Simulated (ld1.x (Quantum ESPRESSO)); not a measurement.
# Samarium: generating and testing a TM potential, part 2 of 2

Do these settings give a usable potential? It is generated, then checked for transferability, scattering, ghosts and hardness.

ld1.x (Quantum ESPRESSO) 7.5; PBEsol, scalar-relativistic. Earlier steps stand in the parts before.

**3. Testing the new file in other configurations**

Contents of Sm.test.in:

```
 &input
   title='Sm', zed=62., rel=1, dft='PBESOL', iswitch=2,
   config='[Xe] 4f5 5d1 6s2 6p0'
 /
 &test
   file_pseudo='Sm.UPF', nconf=8,
   configts(1)='4f5 5d1 6s2 6p0',
   configts(2)='4f6 5d0 6s2 6p0',
   configts(3)='4f6 5d0 6s1 6p0',
   configts(4)='4f6 5d0 6s0 6p0',
   configts(5)='4f5 5d0 6s0 6p0',
   configts(6)='4f6 5d0 6s0 6p1',
   configts(7)='4f6 5d1 6s0 6p0',
   configts(8)='4f4 5d0 6s0 6p0'
 /
```

Started as:

```sh
ld1.x < Sm.test.in > Sm.test.out
```

Sm.test.out, the pseudopotential blocks, each with the warnings that came before it:

```text
     ---------------------- Testing the pseudopotential ----------------------

     Sm
     scalar relativistic calculation

     atomic number is 62.00   valence charge is  8.00
     dft =PBESOL   lsd =0 sic =0 latt =0  beta=0.20 tr2=1.0E-14
     mesh =1259 r(mesh) =  99.27220 xmin = -7.00 dx = 0.01250

     n l     nl             e AE (Ry)        e PS (Ry)    De AE-PS (Ry)
     4 3     4F   1( 5.00)       -0.58784       -0.58783       -0.00001
     3 2     5D   1( 1.00)       -0.20293       -0.20293       -0.00000
     1 0     6S   1( 2.00)       -0.29536       -0.29536        0.00000
     2 1     6P   1( 0.00)       -0.09698       -0.09698       -0.00000

     eps = 4.5E-15  iter =  8

     Etot =  -20846.855381 Ry,  -10423.427690 Ha, -283635.916892 eV
     Etotps =   -49.563601 Ry,     -24.781800 Ha,    -674.347141 eV

     Ekin =     134.779945 Ry,      67.389972 Ha,    1833.774567 eV
     Encl =     -92.354819 Ry,     -46.177410 Ha,   -1256.551329 eV
     Ehrt =      36.126659 Ry,      18.063330 Ha,     491.528238 eV
     Ecxc =     -22.153334 Ry,     -11.076667 Ha,    -301.411461 eV
     (Ecc =     -10.931779 Ry,      -5.465890 Ha,    -148.734435 eV)
     Epseu=    -105.962052 Ry,     -52.981026 Ha,   -1441.687156 eV

     ---------------------- End of pseudopotential test ----------------------

     BEWARE! Errors in PS-KS equations
     Warning: n=1, l=0 expected 0 nodes, found 1
     Warning: n=2, l=1 expected 0 nodes, found 3
     Warning: n=4, l=3 expected 0 nodes, found 1
     ---------------------- Testing the pseudopotential ----------------------

     Sm
     scalar relativistic calculation

     atomic number is 62.00   valence charge is  8.00
     dft =PBESOL   lsd =0 sic =0 latt =0  beta=0.20 tr2=1.0E-14
     mesh =1259 r(mesh) =  99.27220 xmin = -7.00 dx = 0.01250

     n l     nl             e AE (Ry)        e PS (Ry)    De AE-PS (Ry)
     4 3     4F   1( 6.00)       -0.18435       -0.00045       -0.18391  !
     3 2     5D   1( 0.00)       -0.12488       -0.03746       -0.08742  !
     1 0     6S   1( 2.00)       -0.26463       -0.05860       -0.20602  !
     2 1     6P   1( 0.00)       -0.08758       -0.08758        0.00000

     eps = 1.1E-17  iter = 17

     Etot =  -20847.073605 Ry,  -10423.536802 Ha, -283638.885978 eV
     Etotps =   -11.051675 Ry,      -5.525838 Ha,    -150.365699 eV
     dEtot_ae =      -0.218224 Ry
     dEtot_ps =      38.511926 Ry,   Delta E=     -38.730149 Ry

     Ekin =      -0.119896 Ry,      -0.059948 Ha,      -1.631264 eV
     Encl =       0.000000 Ry,       0.000000 Ha,       0.000000 eV
     Ehrt =       0.000000 Ry,       0.000000 Ha,       0.000000 eV
     Ecxc =     -10.931779 Ry,      -5.465890 Ha,    -148.734435 eV
     (Ecc =     -10.931779 Ry,      -5.465890 Ha,    -148.734435 eV)

     ---------------------- End of pseudopotential test ----------------------

     ---------------------- Testing the pseudopotential ----------------------

     Sm
     scalar relativistic calculation

     atomic number is 62.00   valence charge is  8.00
     dft =PBESOL   lsd =0 sic =0 latt =0  beta=0.20 tr2=1.0E-14
     mesh =1259 r(mesh) =  99.27220 xmin = -7.00 dx = 0.01250

     n l     nl             e AE (Ry)        e PS (Ry)    De AE-PS (Ry)
     4 3     4F   1( 6.00)       -0.63325       -0.51680       -0.11644  !
     3 2     5D   1( 0.00)       -0.53032       -0.51373       -0.01659  !
     1 0     6S   1( 1.00)       -0.61850       -0.62387        0.00537  !
     2 1     6P   1( 0.00)       -0.38770       -0.38770        0.00000

     eps = 5.3E-16  iter = 13

     Etot =  -20846.635297 Ry,  -10423.317649 Ha, -283632.922500 eV
     Etotps =   -49.280324 Ry,     -24.640162 Ha,    -670.492960 eV
     dEtot_ae =       0.220084 Ry
     dEtot_ps =       0.283277 Ry,   Delta E=      -0.063193 Ry

     Ekin =     147.072673 Ry,      73.536336 Ha,    2001.025652 eV
     Encl =     -93.138982 Ry,     -46.569491 Ha,   -1267.220403 eV
     Ehrt =      35.890257 Ry,      17.945129 Ha,     488.311827 eV
     Ecxc =     -22.617145 Ry,     -11.308573 Ha,    -307.721940 eV
     (Ecc =     -10.931779 Ry,      -5.465890 Ha,    -148.734435 eV)
     Epseu=    -116.487127 Ry,     -58.243563 Ha,   -1584.888097 eV

     ---------------------- End of pseudopotential test ----------------------

     ---------------------- Testing the pseudopotential ----------------------

     Sm
     scalar relativistic calculation

     atomic number is 62.00   valence charge is  8.00
     dft =PBESOL   lsd =0 sic =0 latt =0  beta=0.20 tr2=1.0E-14
     mesh =1259 r(mesh) =  99.27220 xmin = -7.00 dx = 0.01250

     n l     nl             e AE (Ry)        e PS (Ry)    De AE-PS (Ry)
     4 3     4F   1( 6.00)       -1.15663       -1.03524       -0.12140  !
     3 2     5D   1( 0.00)       -0.99661       -0.98119       -0.01542  !
     1 0     6S   1( 0.00)       -1.00026       -1.01228        0.01201  !
     2 1     6P   1( 0.00)       -0.70976       -0.70976        0.00000

     eps = 6.4E-15  iter = 13

     Etot =  -20845.827766 Ry,  -10422.913883 Ha, -283621.935472 eV
     Etotps =   -48.464984 Ry,     -24.232492 Ha,    -659.399701 eV
     dEtot_ae =       1.027615 Ry
     dEtot_ps =       1.098617 Ry,   Delta E=      -0.071001 Ry

     Ekin =     147.894000 Ry,      73.947000 Ha,    2012.200377 eV
     Encl =     -88.944887 Ry,     -44.472443 Ha,   -1210.156833 eV
     Ehrt =      32.542095 Ry,      16.271048 Ha,     442.757759 eV
     Ecxc =     -22.347000 Ry,     -11.173500 Ha,    -304.046426 eV
     (Ecc =     -10.931779 Ry,      -5.465890 Ha,    -148.734435 eV)
     Epseu=    -117.609192 Ry,     -58.804596 Ha,   -1600.154579 eV

     ---------------------- End of pseudopotential test ----------------------

     ---------------------- Testing the pseudopotential ----------------------

     Sm
     scalar relativistic calculation

     atomic number is 62.00   valence charge is  8.00
     dft =PBESOL   lsd =0 sic =0 latt =0  beta=0.20 tr2=1.0E-14
     mesh =1259 r(mesh) =  99.27220 xmin = -7.00 dx = 0.01250

     n l     nl             e AE (Ry)        e PS (Ry)    De AE-PS (Ry)
     4 3     4F   1( 5.00)       -2.38652       -2.44715        0.06064  !
     3 2     5D   1( 0.00)       -1.79381       -1.83218        0.03837  !
     1 0     6S   1( 0.00)       -1.59950       -1.87071        0.27121  !
     2 1     6P   1( 0.00)       -1.22444       -1.22444        0.00000

     eps = 8.6E-15  iter =  6

     Etot =  -20844.072443 Ry,  -10422.036221 Ha, -283598.053092 eV
     Etotps =   -46.756985 Ry,     -23.378493 Ha,    -636.161192 eV
     dEtot_ae =       2.782938 Ry
     dEtot_ps =       2.806615 Ry,   Delta E=      -0.023678 Ry

     Ekin =     134.507378 Ry,      67.253689 Ha,    1830.066112 eV
     Encl =     -77.125023 Ry,     -38.562512 Ha,   -1049.339396 eV
     Ehrt =      24.615031 Ry,      12.307515 Ha,     334.904553 eV
     Ecxc =     -20.806740 Ry,     -10.403370 Ha,    -283.090116 eV
     (Ecc =     -10.931779 Ry,      -5.465890 Ha,    -148.734435 eV)
     Epseu=    -107.947631 Ry,     -53.973816 Ha,   -1468.702345 eV

     ---------------------- End of pseudopotential test ----------------------

     BEWARE! Errors in PS-KS equations
     Warning: n=3, l=2 expected 0 nodes, found 1
     ---------------------- Testing the pseudopotential ----------------------

     Sm
     scalar relativistic calculation

     atomic number is 62.00   valence charge is  8.00
     dft =PBESOL   lsd =0 sic =0 latt =0  beta=0.20 tr2=1.0E-14
     mesh =1259 r(mesh) =  99.27220 xmin = -7.00 dx = 0.01250

     n l     nl             e AE (Ry)        e PS (Ry)    De AE-PS (Ry)
     4 3     4F   1( 6.00)       -0.72225       -0.42688       -0.29537  !
     3 2     5D   1( 0.00)       -0.59717       -0.59717        0.00000
     1 0     6S   1( 0.00)       -0.66624       -0.66624        0.00000
     2 1     6P   1( 1.00)       -0.43710       -0.43710        0.00000

     eps = 9.8E-17  iter = 22

     Etot =  -20846.405483 Ry,  -10423.202741 Ha, -283629.795714 eV
     Etotps =   -13.930160 Ry,      -6.965080 Ha,    -189.529479 eV
     dEtot_ae =       0.449898 Ry
     dEtot_ps =      35.633441 Ry,   Delta E=     -35.183543 Ry

     Ekin =      -2.998380 Ry,      -1.499190 Ha,     -40.795044 eV
     Encl =       0.000000 Ry,       0.000000 Ha,       0.000000 eV
     Ehrt =       0.000000 Ry,       0.000000 Ha,       0.000000 eV
     Ecxc =     -10.931779 Ry,      -5.465890 Ha,    -148.734435 eV
     (Ecc =     -10.931779 Ry,      -5.465890 Ha,    -148.734435 eV)

     ---------------------- End of pseudopotential test ----------------------

     ---------------------- Testing the pseudopotential ----------------------

     Sm
     scalar relativistic calculation

     atomic number is 62.00   valence charge is  8.00
     dft =PBESOL   lsd =0 sic =0 latt =0  beta=0.20 tr2=1.0E-14
     mesh =1259 r(mesh) =  99.27220 xmin = -7.00 dx = 0.01250

     n l     nl             e AE (Ry)        e PS (Ry)    De AE-PS (Ry)
     4 3     4F   1( 6.00)       -0.50220       -0.38886       -0.11334  !
     3 2     5D   1( 1.00)       -0.43978       -0.43101       -0.00877  !
     1 0     6S   1( 0.00)       -0.55188       -0.56442        0.01254  !
     2 1     6P   1( 0.00)       -0.33736       -0.33736        0.00000

     eps = 4.9E-15  iter = 17

     Etot =  -20846.534809 Ry,  -10423.267404 Ha, -283631.555288 eV
     Etotps =   -49.157803 Ry,     -24.578901 Ha,    -668.825981 eV
     dEtot_ae =       0.320572 Ry
     dEtot_ps =       0.405798 Ry,   Delta E=      -0.085226 Ry

     Ekin =     146.854385 Ry,      73.427192 Ha,    1998.055692 eV
     Encl =     -94.339647 Ry,     -47.169823 Ha,   -1283.556283 eV
     Ehrt =      36.715625 Ry,      18.357812 Ha,     499.541524 eV
     Ecxc =     -22.798742 Ry,     -11.399371 Ha,    -310.192683 eV
     (Ecc =     -10.931779 Ry,      -5.465890 Ha,    -148.734435 eV)
     Epseu=    -115.589424 Ry,     -57.794712 Ha,   -1572.674232 eV

     ---------------------- End of pseudopotential test ----------------------

     ---------------------- Testing the pseudopotential ----------------------

     Sm
     scalar relativistic calculation

     atomic number is 62.00   valence charge is  8.00
     dft =PBESOL   lsd =0 sic =0 latt =0  beta=0.20 tr2=1.0E-14
     mesh =1259 r(mesh) =  99.27220 xmin = -7.00 dx = 0.01250

     n l     nl             e AE (Ry)        e PS (Ry)    De AE-PS (Ry)
     4 3     4F   1( 4.00)       -3.81597       -4.16516        0.34919  !
     3 2     5D   1( 0.00)       -2.70422       -2.84329        0.13908  !
     1 0     6S   1( 0.00)       -2.27621       -2.27621        0.00000
     2 1     6P   1( 0.00)       -1.82327       -1.82327        0.00000

     eps = 9.5E-15  iter =  7

     Etot =  -20840.982741 Ry,  -10420.491370 Ha, -283556.015553 eV
     Etotps =   -43.470008 Ry,     -21.735004 Ha,    -591.439593 eV
     dEtot_ae =       5.872640 Ry
     dEtot_ps =       6.093592 Ry,   Delta E=      -0.220952 Ry

     Ekin =     114.653287 Ry,      57.326643 Ha,    1559.937438 eV
     Encl =     -63.184850 Ry,     -31.592425 Ha,    -859.673684 eV
     Ehrt =      16.651312 Ry,       8.325656 Ha,     226.552636 eV
     Ecxc =     -18.924090 Ry,      -9.462045 Ha,    -257.475365 eV
     (Ecc =     -10.931779 Ry,      -5.465890 Ha,    -148.734435 eV)
     Epseu=     -92.665666 Ry,     -46.332833 Ha,   -1260.780618 eV

     ---------------------- End of pseudopotential test ----------------------
```

2 tests gave no usable energy difference (4f6 5d0 6s2 6p0; 4f6 5d0 6s0 6p1).

Energies count from the reference configuration 4f5 5d1 6s2 6p0; the error is all-electron less pseudo.

```tsv
valence configuration	charge	ΔE all-electron (eV)	error AE − PS (meV)
4f6 5d0 6s1 6p0	+1	2.994	-860
4f6 5d0 6s0 6p0	+2	13.981	-966
4f5 5d0 6s0 6p0	+3	37.864	-322
4f6 5d1 6s0 6p0	+1	4.362	-1160
4f4 5d0 6s0 6p0	+4	79.901	-3006
```

**4. Logarithmic derivatives**

Taken from the files of the generation run. The phase is arctan(r·u′/u) with u = r·R, unwrapped, with energies in Ry. A pole is an energy at which the radial function vanishes at the test radius. The pseudo phase is shifted by a multiple of π to meet the all-electron one at the reference energy. Levels narrower than the energy grid can be missing from the poles. The last column is the largest difference on the grid between −1 and +1 Ry.

```tsv
channel	radius (bohr)	reference (Ry)	poles AE	poles PS	window around the reference with phases within 0.05 rad (Ry)	largest difference near zero (rad)
s	3.59	-0.30	0.99	-1.90, 0.91, 3.88	-1.9 to 1.6	0.013
p	3.59	-0.10	-1.88, 1.88	-0.21, 2.08	-0.2 to 0.1	3.110
d	3.59	-0.20	0.13, 3.55	0.13, 3.48	below 1.5	0.003
f	3.59	-0.59	-0.59, 2.20	-0.59, 2.36	below 0.7	0.078
```

Phases (rad) along the scan:

```
E (Ry)    p AE    p PS    d AE    d PS
 -3.00   1.391   1.398   1.406   1.406
 -2.52   1.363   1.380   1.390   1.390
 -2.04   1.220   1.356   1.367   1.367
 -1.56  -1.771   1.321   1.332   1.332
 -1.08  -1.846   1.263   1.266   1.266
 -0.60  -1.957   1.152   1.050   1.050
 -0.12  -2.268  -2.267  -1.224  -1.224
  0.36  -3.613  -3.447  -1.690  -1.690
  0.84  -4.417  -4.337  -1.880  -1.883
  1.32  -4.611  -4.567  -2.344  -2.366
  1.80  -4.700  -4.670  -3.963  -4.001
  2.28  -4.763  -4.741  -4.466  -4.478
  2.76  -4.824  -4.812  -4.607  -4.615
  3.24  -4.909  -4.933  -4.679  -4.686
  3.72  -5.096  -5.481  -4.729  -4.737
  4.20  -6.021  -7.434  -4.774  -4.786
  4.68  -7.400  -7.702  -4.828  -4.849
```

**5. Cutoff and ghost test in a Bessel basis**

A separate test, outside the generator: the pseudo-atom's Hamiltonian at the reference potential is diagonalised in spherical Bessel functions j_l(qr) that vanish at 20 bohr, with q² up to the cutoff.

All-electron valence levels (Ry): 6s -0.2954, 6p -0.0970, 4f -0.5878, 5d -0.2029. The lowest levels of each channel (Ry) by cutoff; the last column sums, over occupied levels, occupation times the distance from the level at 400 Ry. A positive value at high cutoff is not a bound level.

```
cutoff (Ry)     s #1     s #2     p #1     p #2     f #1     d #1  Σ f·Δε (mRy)
          8  -1.7720  -0.2949  -0.0974   0.0435   0.0962  -0.1605        3463.4
         25  -1.9168  -0.2954  -0.2046  -0.0969   0.0962  -0.2029        3420.2
         50  -1.9171  -0.2954  -0.2050  -0.0969   0.0962  -0.2029        3420.2
        100  -1.9171  -0.2954  -0.2050  -0.0969   0.0960  -0.2029        3419.1
        180  -1.9171  -0.2954  -0.2050  -0.0969  -0.5759  -0.2029          59.6
        230  -1.9171  -0.2954  -0.2050  -0.0969  -0.5874  -0.2029           2.0
        400  -1.9171  -0.2954  -0.2050  -0.0969  -0.5878  -0.2029           0.0
```

The sum stays within 10 mRy from 230 Ry and within 1 mRy only somewhere over 300 Ry. The sum leaves out empty levels, which can need more. Ghost test: ghost states, bound below the all-electron valence or empty levels of the same l: s at -26.1 eV, p at -2.79 eV.

**6. What came out**

This closing draws on all 2 parts.

```
                                                quantity                                              value
               cutoffs for 10 and 1 mRy, occupied levels                             230 Ry and over 300 Ry
                                            bound ghosts                      s at -26.08 eV, p at -2.79 eV
                            largest test error (AE − PS)  -3006 meV, for 4f4 5d0 6s0 6p0 (2 tests unsolved)
largest phase difference near zero energy, channels read                                          3.110 rad
```

In words: A bound ghost (s, p) makes it unfit for use: electrons can fall into a state that the atom doesn't have. The worst unpolarised test, 4f4 5d0 6s0 6p0, is off by 3006 meV on 79.9 eV; by total energies transferability rates as poor. That test lies far up in energy; among those under 40 eV, nearer to bonding, the largest error is 1160 meV. Of the tests 2 gave no usable energy difference, which is a warning in itself. By its cutoff, 230 Ry for the looser tolerance, it is very hard. The tighter tolerance needs over 300 Ry, and converged work needs a cutoff nearer that. The slowest occupied level is 4f: taken alone it needs 230 Ry to come within 1 mRy, against 18 Ry for 5d. Near zero energy the largest phase difference among the channels read is 3.11 rad, in the p channel. A step near π is an extra or missing state, not a misfit of shape. The pseudo curves have poles with no partner nearby in the atom's: s at -1.90 Ry, p at -0.21 Ry.

Time and hardware: the calculation behind this took 2.2 s of wall time on one thread of Arm Neoverse V1. The machine was shared with other jobs, which can slow a run.
